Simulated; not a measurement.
# BClH: atomisation energy

How much energy holds BClH together? Aim: an atomisation energy, for BClH, run from a script.

Program: the Python package of the program. Level of theory: r2SCAN0/def2-TZVP. These are calculated values, not measurements.

### Step 1. The structure

Bond lengths: B1–Cl2 1.846 Å, B1–H3 1.271 Å. Angles: Cl2–B1–H3 116.3°.

The script holds or builds the structure itself.

### Step 2. Script

Input file bclh.py:

```python
"""Atomisation energy of BClH at the given geometry."""

from collections import Counter

import dft as az


def energy(molecule, charge=0, unpaired=0):
    calc = molecule.calculation().basis(gaussian="def2-TZVP").functional("r2scan0")
    if charge:
        calc = calc.charge(charge)
    if unpaired:
        calc = calc.spin("collinear", total=unpaired)
    return calc.run().report["free_energy_ev"]

bclh = (
    az.Crystal.molecule()
    .atom("B", (0.0735, -0.5876, -0.032))
    .atom("Cl", (0.9564, 0.8952, 0.6234))
    .atom("H", (-1.0408, -0.3724, -0.6047))
)

# unpaired electrons of the ground-state atoms
unpaired = {"B": 1, "Cl": 1, "H": 1}
counts = Counter(site.symbol for site in bclh.cartesian_sites)
atom_energy = {s: energy(az.Crystal.molecule().atom(s, (0, 0, 0)), 0, unpaired[s]) for s in counts}
whole = energy(bclh, 0, 1)
for s, e in atom_energy.items():
    print(f"{s:2s} x{counts[s]}  {e:14.5f} eV")
print(f"BClH: {whole:.5f} eV")
split = sum(counts[s] * e for s, e in atom_energy.items()) - whole
print(f"atomisation energy (no zero-point term): {split:.3f} eV, {split / sum(counts.values()):.3f} eV an atom")
```

### Step 3. The run

Command:

```bash
$ python bclh.py
```

The program printed:

```text
B  x1      -670.45963 eV
Cl x1    -12520.40289 eV
H  x1       -13.60215 eV
BClH: -13212.63121 eV
atomisation energy (no zero-point term): 8.167 eV, 2.722 eV an atom
```

It took 5.7 s on 1 thread of AMD EPYC 7R43 (Zen 3), shared host; peak memory 0.21 GiB.

Lines on the test bed's own set-up are left out of the output.

### Step 4. Run by run

The 4 runs, in the order started:

```
run  system  energy (eV)  <S²>  SCF cycles  CPU time (s)
  1       B    -670.4596  0.76          20           0.7
  2      Cl  -12520.4029  0.76          14           0.9
  3       H     -13.6022  0.75           8          0.27
  4    BClH  -13212.6312  0.75          18           3.1
```

Totals carry meaning only in balanced differences at one level of theory.

### Step 5. Summary of results

| quantity | value |
| --- | --- |
| atomisation energy, no zero point | 8.167 eV |
| runs compared | 4 |

Zero-point motion and spin-orbit terms of the atoms are left out, and both would lower it. 8.167 eV from the electronic energies, without the zero-point term. The geometry is a force-field or estimated start, not a minimum of this method, and the basis set is short of its limit. All parts are taken at fixed geometry, without zero-point energy. The species is open-shell (spin multiplicity 2).
